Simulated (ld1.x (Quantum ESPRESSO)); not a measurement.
# Bromine: generating and testing a TM potential

Task: generate the file, and judge it by its errors in other configurations, its logarithmic derivatives, its ghosts and its cutoff.

Program: ld1.x (Quantum ESPRESSO) 7.5. Reference atom: PBEsol, scalar-relativistic, spherical and spin-unpolarised. All values are calculated.

### 1 Starting point

Typed settings, in words:

```
element                 : bromine (Br, Z = 35)
type                    : norm-conserving Troullier–Martins (Kleinman–Bylander form)
frozen core             : [Ar]
valence charge          : 17
reference configuration : 3d10 4s1 4p6
partial waves           : 4s (bound): rc 1.55 bohr; 4p (bound): rc 1.20 bohr; 3d (bound): rc 0.95 bohr
local potential         : the d channel
core correction         : not asked for
```

An earlier all-electron run gives the scale for the radii.

All-electron outer shells of the reference configuration (PBEsol, scalar-relativistic, ld1.x):

| shell | level (eV) | outermost node (bohr) | outermost maximum (bohr) |
| --- | --- | --- | --- |
| 3s | -239.21 | 0.23 | 0.48 |
| 3p | -174.83 | 0.21 | 0.48 |
| 3d | -68.26 | – | 0.43 |
| 4s | -20.93 | 0.67 | 1.41 |
| 4p | -8.45 | 0.70 | 1.66 |

### 2 Generation

Br.in reads:

```
 &input
   title='Br', zed=35., rel=1, dft='PBESOL', iswitch=3,
   config='[Ar] 3d10 4s1 4p6',
   nld=3, rlderiv=1.70, eminld=-7.0, emaxld=5.0, deld=0.02
 /
 &inputp
   pseudotype=2, tm=.true., lloc=2,
   nlcc=.false.,
   file_pseudopw='Br.UPF', file_wfcaegen='ae.wfc', file_wfcncgen='nc.wfc', file_beta='beta', file_chi='chi'
 /
3
4S  1  0   1.00   0.00  1.55  1.55  0.0
4P  2  1   6.00   0.00  1.20  1.20  0.0
3D  3  2  10.00   0.00  0.95  0.95  0.0
 &test
   configts(1)='3d10 4s1 4p6'
 /
```

The run is started by

```bash
$ ld1.x < Br.in > Br.out
```

The output, Br.out (without the banner and most projector matrices):

```text
     Program LD1 v.7.5
     --------------------------- All-electron run ----------------------------

     Br
     scalar relativistic calculation

     atomic number is 35.00
     dft =PBESOL   lsd =0 sic =0 latt =0  beta=0.20 tr2=1.0E-14
     Exchange-correlation= PBESOL
                           (   1   4  10   8   0   0   0)
     mesh =1213 r(mesh) =  98.95369 a.u. xmin = -7.00 dx = 0.01250
     1 Ry =  13.60569312 eV, c = 137.03599908

     n l     nl                  e(Ry)          e(Ha)          e(eV)
     1 0     1S 1( 2.00)      -978.2379      -489.1190    -13309.6050
     2 0     2S 1( 2.00)      -127.4017       -63.7008     -1733.3883
     2 1     2P 1( 6.00)      -112.4099       -56.2049     -1529.4145
     3 0     3S 1( 2.00)       -17.5819        -8.7910      -239.2143
     3 1     3P 1( 6.00)       -12.8497        -6.4249      -174.8294
     3 2     3D 1(10.00)        -5.0167        -2.5084       -68.2562
     4 0     4S 1( 1.00)        -1.5380        -0.7690       -20.9262
     4 1     4P 1( 6.00)        -0.6213        -0.3106        -8.4531

     final scf error:  1.6E-15 reached in  35 iterations

     Etot =   -5208.470972 Ry,   -2604.235486 Ha,  -70864.857684 eV

     Ekin =    5320.637703 Ry,    2660.318852 Ha,   72390.963807 eV
     Encl =  -12559.969467 Ry,   -6279.984733 Ha, -170887.090200 eV
     Eh   =    2211.427724 Ry,    1105.713862 Ha,   30088.006978 eV
     Exc  =    -180.566932 Ry,     -90.283466 Ha,   -2456.738269 eV

     normalization and overlap integrals

     s(1S/1S) =  1.000000  <r> =   0.0428  <r2> =    0.0025  r(max) =   0.0279
     s(2S/2S) =  1.000000  <r> =   0.1897  <r2> =    0.0424  r(max) =   0.1584
     s(2P/2P) =  1.000000  <r> =   0.1655  <r2> =    0.0335  r(max) =   0.1280
     s(3S/3S) =  1.000000  <r> =   0.5518  <r2> =    0.3503  r(max) =   0.4817
     s(3P/3P) =  1.000000  <r> =   0.5643  <r2> =    0.3731  r(max) =   0.4817
     s(3D/3D) =  1.000000  <r> =   0.5899  <r2> =    0.4316  r(max) =   0.4305
     s(4S/4S) =  1.000000  <r> =   1.6610  <r2> =    3.1653  r(max) =   1.4115
     s(4P/4P) =  1.000000  <r> =   2.0667  <r2> =    5.0252  r(max) =   1.6606

     ------------------------ End of All-electron run ------------------------

     --------------------- Generating NC pseudopotential ---------------------

      Generating local pot.: lloc=2, matching radius rcloc =   0.9500

      Wfc   4S  rcut= 1.560  Using Troullier-Martins method

      Wfc   4P  rcut= 1.215  Using Troullier-Martins method

     ------------------- End of pseudopotential generation -------------------

     [... the all-electron block is printed once more ...]


     Computing logarithmic derivative in   1.69202
     Message from routine run_pseudo:
     Warning: convergence not achieved
     Computing logarithmic derivative in   1.69202
     Computing the partial wave expansion
     R is outside the sphere for l=    0 j= 0.00
     R is outside the sphere for l=    1 j= 0.00
       no projector for channel:   2

     ---------------------- Testing the pseudopotential ----------------------

     Br
     scalar relativistic calculation

     atomic number is 35.00   valence charge is 17.00
     dft =PBESOL   lsd =0 sic =0 latt =0  beta=0.20 tr2=1.0E-14
     mesh =1213 r(mesh) =  98.95369 xmin = -7.00 dx = 0.01250

     n l     nl             e AE (Ry)        e PS (Ry)    De AE-PS (Ry)
     3 2     3D   1(10.00)       -5.01674       -5.01679        0.00005
     1 0     4S   1( 1.00)       -1.53804       -1.53806        0.00001
     2 1     4P   1( 6.00)       -0.62129       -0.62127       -0.00002

     eps = 2.2E-12  iter =201

     Etot =   -5208.470972 Ry,   -2604.235486 Ha,  -70864.857684 eV
     Etotps =  -298.792469 Ry,    -149.396234 Ha,   -4065.278638 eV

     Ekin =     352.373449 Ry,     176.186725 Ha,    4794.285018 eV
     Encl =    -881.915093 Ry,    -440.957547 Ha,  -11999.066122 eV
     Ehrt =     252.680988 Ry,     126.340494 Ha,    3437.899987 eV
     Ecxc =     -30.237653 Ry,     -15.118826 Ha,    -411.404221 eV
     Epseu=       8.305839 Ry,       4.152920 Ha,     113.006700 eV

     ---------------------- End of pseudopotential test ----------------------
```

It took 3.3 s on 1 thread of Neoverse-V2, shared host. This counts the later configuration tests of the new file too.

Partial waves on a coarse radial grid (AE all-electron, PS pseudo):

```csv
r (bohr),4p AE,4p PS
0.078,0.2011,0.0095
0.155,0.1290,0.0358
0.232,-0.0908,0.0739
0.310,-0.2680,0.1174
0.388,-0.3424,0.1589
0.465,-0.3259,0.1934
0.542,-0.2485,0.2208
0.620,-0.1354,0.2442
0.698,-0.0076,0.2681
0.775,0.1196,0.2977
0.852,0.2397,0.3379
0.930,0.3496,0.3919
1.008,0.4456,0.4578
1.085,0.5260,0.5276
1.162,0.5924,0.5925
1.240,0.6465,0.6465
1.318,0.6882,0.6882
1.395,0.7186,0.7186
1.472,0.7393,0.7393
1.550,0.7518,0.7518
1.628,0.7569,0.7569
1.705,0.7559,0.7559
1.782,0.7497,0.7497
1.860,0.7393,0.7393
1.938,0.7252,0.7252
2.015,0.7086,0.7086
```

### 3 Configuration tests

Br.test.in reads:

```
 &input
   title='Br', zed=35., rel=1, dft='PBESOL', iswitch=2,
   config='[Ar] 3d10 4s1 4p6'
 /
 &test
   file_pseudo='Br.UPF', nconf=8,
   configts(1)='3d10 4s1 4p6',
   configts(2)='3d10 4s2 4p5',
   configts(3)='3d10 4s2 4p4',
   configts(4)='3d10 4s2 4p3',
   configts(5)='3d10 4s1 4p5',
   configts(6)='3d10 4s2 4p2',
   configts(7)='3d9 4s2 4p6',
   configts(8)='3d10 4s2 4p4.5'
 /
```

The run is started by

```bash
$ ld1.x < Br.test.in > Br.test.out
```

Br.test.out, the pseudopotential blocks, each with the warnings that came before it:

```text
     Warning: convergence not achieved
     ---------------------- Testing the pseudopotential ----------------------

     Br
     scalar relativistic calculation

     atomic number is 35.00   valence charge is 17.00
     dft =PBESOL   lsd =0 sic =0 latt =0  beta=0.20 tr2=1.0E-14
     mesh =1213 r(mesh) =  98.95369 xmin = -7.00 dx = 0.01250

     n l     nl             e AE (Ry)        e PS (Ry)    De AE-PS (Ry)
     3 2     3D   1(10.00)       -5.01674       -5.01679        0.00005
     1 0     4S   1( 1.00)       -1.53804       -1.53806        0.00001
     2 1     4P   1( 6.00)       -0.62129       -0.62127       -0.00002

     eps = 4.6E-13  iter =201

     Etot =   -5208.470972 Ry,   -2604.235486 Ha,  -70864.857684 eV
     Etotps =  -298.792469 Ry,    -149.396234 Ha,   -4065.278638 eV

     Ekin =     352.373449 Ry,     176.186725 Ha,    4794.285018 eV
     Encl =    -881.915093 Ry,    -440.957547 Ha,  -11999.066122 eV
     Ehrt =     252.680988 Ry,     126.340494 Ha,    3437.899987 eV
     Ecxc =     -30.237653 Ry,     -15.118826 Ha,    -411.404221 eV
     Epseu=       8.305839 Ry,       4.152920 Ha,     113.006700 eV

     ---------------------- End of pseudopotential test ----------------------

     Warning: convergence not achieved
     ---------------------- Testing the pseudopotential ----------------------

     Br
     scalar relativistic calculation

     atomic number is 35.00   valence charge is 17.00
     dft =PBESOL   lsd =0 sic =0 latt =0  beta=0.20 tr2=1.0E-14
     mesh =1213 r(mesh) =  98.95369 xmin = -7.00 dx = 0.01250

     n l     nl             e AE (Ry)        e PS (Ry)    De AE-PS (Ry)
     3 2     3D   1(10.00)       -4.90328       -4.90867        0.00539  !
     1 0     4S   1( 2.00)       -1.47978       -1.48026        0.00047
     2 1     4P   1( 5.00)       -0.57733       -0.57749        0.00016

     eps = 4.7E-12  iter =201

     Etot =   -5209.380599 Ry,   -2604.690299 Ha,  -70877.233786 eV
     Etotps =  -299.702327 Ry,    -149.851164 Ha,   -4077.657894 eV
     dEtot_ae =      -0.909627 Ry
     dEtot_ps =      -0.909859 Ry,   Delta E=       0.000232 Ry

     Ekin =     351.365504 Ry,     175.682752 Ha,    4780.571227 eV
     Encl =    -883.523803 Ry,    -441.761902 Ha,  -12020.953732 eV
     Ehrt =     254.119265 Ry,     127.059632 Ha,    3457.468733 eV
     Ecxc =     -30.321116 Ry,     -15.160558 Ha,    -412.539801 eV
     Epseu=       8.657823 Ry,       4.328911 Ha,     117.795678 eV

     ---------------------- End of pseudopotential test ----------------------

     Warning: convergence not achieved
     ---------------------- Testing the pseudopotential ----------------------

     Br
     scalar relativistic calculation

     atomic number is 35.00   valence charge is 17.00
     dft =PBESOL   lsd =0 sic =0 latt =0  beta=0.20 tr2=1.0E-14
     mesh =1213 r(mesh) =  98.95369 xmin = -7.00 dx = 0.01250

     n l     nl             e AE (Ry)        e PS (Ry)    De AE-PS (Ry)
     3 2     3D   1(10.00)       -5.72650       -5.72766        0.00116
     1 0     4S   1( 2.00)       -2.23456       -2.23458        0.00002
     2 1     4P   1( 4.00)       -1.28438       -1.28431       -0.00006

     eps = 4.4E-12  iter =201

     Etot =   -5208.457936 Ry,   -2604.228968 Ha,  -70864.680322 eV
     Etotps =  -298.779425 Ry,    -149.389713 Ha,   -4065.101171 eV
     dEtot_ae =       0.013036 Ry
     dEtot_ps =       0.013044 Ry,   Delta E=      -0.000008 Ry

     Ekin =     350.960672 Ry,     175.480336 Ha,    4775.063200 eV
     Encl =    -869.583966 Ry,    -434.791983 Ha,  -11831.292588 eV
     Ehrt =     241.046482 Ry,     120.523241 Ha,    3279.604467 eV
     Ecxc =     -29.676886 Ry,     -14.838443 Ha,    -403.774599 eV
     Epseu=       8.474272 Ry,       4.237136 Ha,     115.298348 eV

     ---------------------- End of pseudopotential test ----------------------

     Warning: convergence not achieved
     ---------------------- Testing the pseudopotential ----------------------

     Br
     scalar relativistic calculation

     atomic number is 35.00   valence charge is 17.00
     dft =PBESOL   lsd =0 sic =0 latt =0  beta=0.20 tr2=1.0E-14
     mesh =1213 r(mesh) =  98.95369 xmin = -7.00 dx = 0.01250

     n l     nl             e AE (Ry)        e PS (Ry)    De AE-PS (Ry)
     3 2     3D   1(10.00)       -6.67260       -6.66637       -0.00623  !
     1 0     4S   1( 2.00)       -3.07656       -3.07569       -0.00087
     2 1     4P   1( 3.00)       -2.07585       -2.07521       -0.00064

     eps = 8.1E-12  iter =201

     Etot =   -5206.784285 Ry,   -2603.392143 Ha,  -70841.909142 eV
     Etotps =  -297.105807 Ry,    -148.552904 Ha,   -4042.330441 eV
     dEtot_ae =       1.686687 Ry
     dEtot_ps =       1.686661 Ry,   Delta E=       0.000025 Ry

     Ekin =     350.394593 Ry,     175.197297 Ha,    4767.361310 eV
     Encl =    -853.622568 Ry,    -426.811284 Ha,  -11614.126706 eV
     Ehrt =     226.985120 Ry,     113.492560 Ha,    3088.289890 eV
     Ecxc =     -28.943054 Ry,     -14.471527 Ha,    -393.790311 eV
     Epseu=       8.080101 Ry,       4.040051 Ha,     109.935376 eV

     ---------------------- End of pseudopotential test ----------------------

     Warning: convergence not achieved
     ---------------------- Testing the pseudopotential ----------------------

     Br
     scalar relativistic calculation

     atomic number is 35.00   valence charge is 17.00
     dft =PBESOL   lsd =0 sic =0 latt =0  beta=0.20 tr2=1.0E-14
     mesh =1213 r(mesh) =  98.95369 xmin = -7.00 dx = 0.01250

     n l     nl             e AE (Ry)        e PS (Ry)    De AE-PS (Ry)
     3 2     3D   1(10.00)       -5.84110       -5.83698       -0.00412
     1 0     4S   1( 1.00)       -2.29463       -2.29411       -0.00052
     2 1     4P   1( 5.00)       -1.33267       -1.33234       -0.00033

     eps = 1.3E-11  iter =201

     Etot =   -5207.501867 Ry,   -2603.750934 Ha,  -70851.672342 eV
     Etotps =  -297.823360 Ry,    -148.911680 Ha,   -4052.093247 eV
     dEtot_ae =       0.969105 Ry
     dEtot_ps =       0.969108 Ry,   Delta E=      -0.000004 Ry

     Ekin =     352.013379 Ry,     176.006689 Ha,    4789.386009 eV
     Encl =    -867.960225 Ry,    -433.980113 Ha,  -11809.200467 eV
     Ehrt =     239.616811 Ry,     119.808405 Ha,    3260.152792 eV
     Ecxc =     -29.588042 Ry,     -14.794021 Ha,    -402.565815 eV
     Epseu=       8.094717 Ry,       4.047358 Ha,     110.134234 eV

     ---------------------- End of pseudopotential test ----------------------

     Warning: convergence not achieved
     ---------------------- Testing the pseudopotential ----------------------

     Br
     scalar relativistic calculation

     atomic number is 35.00   valence charge is 17.00
     dft =PBESOL   lsd =0 sic =0 latt =0  beta=0.20 tr2=1.0E-14
     mesh =1213 r(mesh) =  98.95369 xmin = -7.00 dx = 0.01250

     n l     nl             e AE (Ry)        e PS (Ry)    De AE-PS (Ry)
     3 2     3D   1(10.00)       -7.72184       -7.70476       -0.01708  !
     1 0     4S   1( 2.00)       -3.98665       -3.98445       -0.00220
     2 1     4P   1( 2.00)       -2.93419       -2.93251       -0.00168

     eps = 5.3E-12  iter =201

     Etot =   -5204.284670 Ry,   -2602.142335 Ha,  -70807.900139 eV
     Etotps =  -294.606894 Ry,    -147.303447 Ha,   -4008.330986 eV
     dEtot_ae =       4.186302 Ry
     dEtot_ps =       4.185575 Ry,   Delta E=       0.000727 Ry

     Ekin =     349.698860 Ry,     174.849430 Ha,    4757.895370 eV
     Encl =    -835.991292 Ry,    -417.995646 Ha,  -11374.240970 eV
     Ehrt =     212.396254 Ry,     106.198127 Ha,    2889.798246 eV
     Ecxc =     -28.152877 Ry,     -14.076438 Ha,    -383.039399 eV
     Epseu=       7.442162 Ry,       3.721081 Ha,     101.255767 eV

     ---------------------- End of pseudopotential test ----------------------

     Warning: convergence not achieved
     ---------------------- Testing the pseudopotential ----------------------

     Br
     scalar relativistic calculation

     atomic number is 35.00   valence charge is 17.00
     dft =PBESOL   lsd =0 sic =0 latt =0  beta=0.20 tr2=1.0E-14
     mesh =1213 r(mesh) =  98.95369 xmin = -7.00 dx = 0.01250

     n l     nl             e AE (Ry)        e PS (Ry)    De AE-PS (Ry)
     3 2     3D   1( 9.00)       -5.81016       -5.89464        0.08448  !
     1 0     4S   1( 2.00)       -1.64339       -1.63705       -0.00635  !
     2 1     4P   1( 6.00)       -0.67289       -0.66918       -0.00370

     eps = 1.7E-11  iter =201

     Etot =   -5204.653541 Ry,   -2602.326771 Ha,  -70812.918891 eV
     Etotps =  -294.927231 Ry,    -147.463615 Ha,   -4012.689395 eV
     dEtot_ae =       3.817431 Ry
     dEtot_ps =       3.865238 Ry,   Delta E=      -0.047807 Ry

     Ekin =     331.336915 Ry,     165.668458 Ha,    4508.068392 eV
     Encl =    -852.442343 Ry,    -426.221171 Ha,  -11598.068918 eV
     Ehrt =     243.546539 Ry,     121.773270 Ha,    3313.619475 eV
     Ecxc =     -29.090448 Ry,     -14.545224 Ha,    -395.795705 eV
     Epseu=      11.722105 Ry,       5.861052 Ha,     159.487361 eV

     ---------------------- End of pseudopotential test ----------------------

     Warning: convergence not achieved
     ---------------------- Testing the pseudopotential ----------------------

     Br
     scalar relativistic calculation

     atomic number is 35.00   valence charge is 17.00
     dft =PBESOL   lsd =0 sic =0 latt =0  beta=0.20 tr2=1.0E-14
     mesh =1213 r(mesh) =  98.95369 xmin = -7.00 dx = 0.01250

     n l     nl             e AE (Ry)        e PS (Ry)    De AE-PS (Ry)
     3 2     3D   1(10.00)       -5.29780       -5.30145        0.00365
     1 0     4S   1( 2.00)       -1.84461       -1.84491        0.00030
     2 1     4P   1( 4.50)       -0.91882       -0.91890        0.00009

     eps = 1.0E-12  iter =201

     Etot =   -5209.007714 Ry,   -2604.503857 Ha,  -70872.160430 eV
     Etotps =  -299.329309 Ry,    -149.664654 Ha,   -4072.582717 eV
     dEtot_ae =      -0.536742 Ry
     dEtot_ps =      -0.536840 Ry,   Delta E=       0.000098 Ry

     Ekin =     351.185537 Ry,     175.592768 Ha,    4778.122646 eV
     Encl =    -876.837060 Ry,    -438.418530 Ha,  -11929.975961 eV
     Ehrt =     247.745120 Ry,     123.872560 Ha,    3370.744075 eV
     Ecxc =     -30.012774 Ry,     -15.006387 Ha,    -408.344594 eV
     Epseu=       8.589869 Ry,       4.294934 Ha,     116.871118 eV

     ---------------------- End of pseudopotential test ----------------------
```

Energies count from the reference configuration 3d10 4s1 4p6; the error is all-electron less pseudo. A star marks tests that logged a warning.

| valence configuration | charge | ΔE all-electron (eV) | error AE − PS (meV) |
| --- | --- | --- | --- |
| 3d10 4s2 4p5 * | 0 | -12.376 | +3.2 |
| 3d10 4s2 4p4 * | +1 | 0.177 | -0.1 |
| 3d10 4s2 4p3 * | +2 | 22.949 | +0.3 |
| 3d10 4s1 4p5 * | +1 | 13.185 | -0.1 |
| 3d10 4s2 4p2 * | +3 | 56.958 | +9.9 |
| 3d9 4s2 4p6 * | 0 | 51.939 | -650 |
| 3d10 4s2 4p4.5 * | +0.5 | -7.303 | +1.3 |

### 4 Scattering by logarithmic derivatives

Taken from the files of the generation run. The phase is arctan(r·u′/u) with u = r·R, unwrapped, with energies in Ry. A pole is an energy at which the radial function vanishes at the test radius. The pseudo phase is shifted by a multiple of π to meet the all-electron one at the reference energy. Levels narrower than the energy grid can be missing from the poles. The last column is the largest difference on the grid between −1 and +1 Ry.

```tsv
channel	radius (bohr)	reference (Ry)	poles AE	poles PS	window around the reference with phases within 0.05 rad (Ry)	largest difference near zero (rad)
s	1.69	-1.54	2.42	1.92	below 2.6	0.015
p	1.69	-0.62	4.40	4.12	the whole range	0.004
d	1.69	-5.02	-4.92	-4.92	below 0.8	0.050
```

Phases (rad) along the scan:

```csv
E (Ry),d AE,d PS,p AE,p PS
-7.00,1.331,1.331,1.311,1.309
-6.48,1.314,1.314,1.297,1.295
-5.96,1.286,1.286,1.280,1.278
-5.44,1.198,1.198,1.261,1.259
-4.92,-1.575,-1.574,1.237,1.235
-4.40,-1.773,-1.772,1.207,1.205
-3.88,-1.815,-1.814,1.170,1.167
-3.36,-1.844,-1.842,1.120,1.117
-2.84,-1.870,-1.868,1.051,1.049
-2.32,-1.899,-1.896,0.950,0.948
-1.80,-1.932,-1.928,0.792,0.790
-1.28,-1.973,-1.966,0.525,0.523
-0.76,-2.026,-2.016,0.083,0.083
-0.24,-2.098,-2.081,-0.460,-0.460
0.28,-2.201,-2.173,-0.870,-0.872
0.80,-2.359,-2.309,-1.114,-1.118
1.32,-2.616,-2.523,-1.261,-1.266
1.84,-3.025,-2.863,-1.356,-1.363
2.36,-3.531,-3.328,-1.423,-1.431
2.88,-3.938,-3.770,-1.473,-1.483
3.40,-4.193,-4.074,-1.513,-1.524
3.92,-4.350,-4.263,-1.545,-1.558
4.44,-4.453,-4.386,-1.573,-1.589
4.96,-4.526,-4.471,-1.598,-1.617
```

### 5 Cutoff and ghost test in a Bessel basis

This step uses the generator's waves and projectors in a separate script. Basis: spherical Bessel functions vanishing at 20 bohr, q² up to the cutoff; potential fixed at the reference.

All-electron valence levels (Ry): 4s -1.5380, 4p -0.6213, 3d -5.0167. The lowest levels of each channel (Ry) by cutoff; the last column sums, over occupied levels, occupation times the distance from the level at 400 Ry. A positive value at high cutoff is not a bound level.

```csv
cutoff (Ry),s #1,s #2,p #1,p #2,d #1,f #1,Σ f·Δε (mRy)
8,-1.6575,-0.1045,-0.6062,0.0332,0.0707,0.1183,51078.4
18,-7.0785,-1.5220,-0.6226,0.0329,0.0619,0.1183,50804.9
35,-23.7746,-1.5294,-0.6654,0.0321,-0.0809,0.1183,49626.1
55,-35.8241,-1.5375,-2.2876,-0.5517,-0.5027,0.1183,45552.4
90,-42.8675,-1.5379,-9.9280,-0.6204,-1.9981,0.1183,30185.7
140,-45.5051,-1.5380,-12.9605,-0.6210,-4.1255,0.1183,8907.9
230,-45.8634,-1.5380,-14.0517,-0.6212,-4.9896,0.1183,266.4
300,-45.8677,-1.5380,-14.0631,-0.6212,-5.0158,0.1183,3.6
400,-45.8722,-1.5380,-14.0646,-0.6213,-5.0161,0.1183,0.0
```

The sum stays within 10 mRy from 300 Ry and within 1 mRy only somewhere over 300 Ry. The sum leaves out empty levels, which can need more. Ghost test: ghost states, bound below the all-electron valence or empty levels of the same l: s at -624.1 eV, p at -191.4 eV.

### 6 Results

| quantity | value |
| --- | --- |
| cutoffs for 10 and 1 mRy, occupied levels | 300 Ry and over 300 Ry |
| bound ghosts | s at -624.12 eV, p at -191.36 eV |
| largest test error (AE − PS) | -650 meV, for 3d9 4s2 4p6 (one of 8 tests with a warning) |
| largest phase difference near zero energy, channels read | 0.050 rad |

In words: A bound ghost (s, p) makes it unfit for use: electrons can fall into a state that the atom doesn't have. By total energies transferability is poor: the largest error is 650 meV on 51.9 eV, for 3d9 4s2 4p6. That test lies far up in energy; among those under 40 eV, nearer to bonding, the largest error is 3.2 meV. By its cutoff, 300 Ry for the looser tolerance, it is very hard. The tighter tolerance needs over 300 Ry, and converged work needs a cutoff nearer that. The slowest occupied level is 3d: taken alone it needs 300 Ry to come within 1 mRy, against 90 Ry for 4p. Near zero energy the largest phase difference among the channels read is 0.05 rad, in the d channel. In the s channel the atom's pole at 2.42 Ry sits lower, at 1.92 Ry, in the pseudo curve. These are tests on the free atom; a crystal test is still owed.
